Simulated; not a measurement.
# SrGaSnH: a trial structure relaxed, part 4 of 4

Aim: relax SrGaSnH from this start, LaCuSO type (P4/nmm, No. 129), and see where it ends.

DFT PBE, scalar-relativistic, plane waves, PAW. The steps go on from the part before.

### 5 Changing settings: ecutwfc 400 eV, occupations.method tetrahedron, width left out

The input, input.yaml:

```yaml
crystal:
  lattice:
    - [4.490177834, 0.0, 0.0]
    - [0.0, 4.490177834, 0.0]
    - [0.0, 0.0, 8.8256381839]
  atoms:
    - { symbol: Sr, position: [0.5, 0.0, 0.1312182529] }
    - { symbol: Sr, position: [0.0, 0.5, 0.8687817471] }
    - { symbol: Ga, position: [0.5, 0.5, 0.5] }
    - { symbol: Ga, position: [0.0, 0.0, 0.5] }
    - { symbol: Sn, position: [0.5, 0.0, 0.6947855582] }
    - { symbol: Sn, position: [0.0, 0.5, 0.3052144418] }
    - { symbol: H, position: [0.5, 0.5, 0.0] }
    - { symbol: H, position: [0.0, 0.0, 0.0] }
basis:
  ecutwfc: "400 eV"
kpoints:
  mp_grid: { grid: [8, 8, 4] }
hamiltonian:
  xc: pbe
scf:
  occupations: { method: tetrahedron }
output:
  forces: true
  eigenvalues: true
  stress: true
```

Command:

```console
> dft run input.yaml --threads 1 --pin off --max-ram 2560MiB --backend cpu --events-out ev --progress --plain --runs-dir out
```

The log of the run, cut to the lines that bear on the results:

```text
Warning: output.forces, output.stress, relax.cell or npt_langevin: where a Kohn–Sham band that disperses or a degenerate level is filled in part under the method tetrahedron, the forces or the stress that this run publishes need not agree with its energy (scf.occupations.method in the [...]
Warning: basis.ecutwfc = 400 eV is below the records' recommended 420 eV, and the density's cutoff is lower with it unless basis.ecutrho_ratio is high enough to keep the records' density cutoff: compare with a run at a higher cutoff
Warning: RAYON_NUM_THREADS=1 ignored (pool sized by the plan → 1); use --threads N
[...]
Pseudopotentials: kind: paw
[...]
Fermi energy:    8.589102 eV
[...]
--- Forces (eV/Å), atoms counted from 1 ---
  atom   1  Sr     0.00000000     0.00000000    -0.01569824
  atom   2  Sr     0.00000000     0.00000000     0.01569824
  atom   3  Ga     0.00000000     0.00000000    -0.00000000
  atom   4  Ga     0.00000000     0.00000000    -0.00000000
  atom   5  Sn     0.00000000     0.00000000     0.04313985
  atom   6  Sn     0.00000000     0.00000000    -0.04313985
  atom   7  H     -0.00000000     0.00000000     0.00000000
  atom   8  H      0.00000000     0.00000000     0.00000000
[...]
--- Stress (GPa, compression-positive) ---
       -0.164024       0.000000       0.000000
        0.000000      -0.164024       0.000000
        0.000000       0.000000       0.301834
  P = ⅓ Tr σ = -0.0087 GPa (-0.087 kbar)
--- Band table (eV; the first three rows and the last of 45) ---
[...]
```

It took 32 s on 1 thread of Arm Neoverse V1, shared host; peak memory 0.54 GiB.

```
    run     ending        energy change  pressure (GPa)  gap (eV)  force (eV/Å)  cycles     time
 step 4  converged                    0             0.0      0.00          0.00       -  3.1 min
variant  converged  +0.9 meV/atom (σ→0)             0.0      0.00          0.04       9     32 s
```

Changing the cutoff and smearing moves the energy by +0.9 meV/atom (σ→0 values), and the largest force goes from 0.00 to 0.04 eV/Å. More than one kind of setting changed, and this run alone doesn't tell their shares apart. The log warns that the cutoff is under what these potentials recommend, so the shift holds truncation error.

### 6 Results

The summary covers parts 1 to 4. Changes of volume or cell count from the first structure of part 1.

Formation energies count from the elements, computed with the same settings in runs not shown here.

```
                          quantity                                                                      value
                              cell  a = 4.490 Å, b = 4.490 Å, c = 8.826 Å, α = 90.00°, β = 90.00°, γ = 90.00°
                       space group                                                           P4/nmm (No. 129)
                            volume                                                              22.24 Å³/atom
                   gap on the mesh                                                               none (metal)
formation energy from the elements                                                             -0.407 eV/atom
```

The space group stayed P4/nmm, and from the first guess the volume went from 22.23 to 22.24 Å³/atom. With -0.41 eV/atom it lies under the elements, which doesn't yet make it stable against other compounds of them.
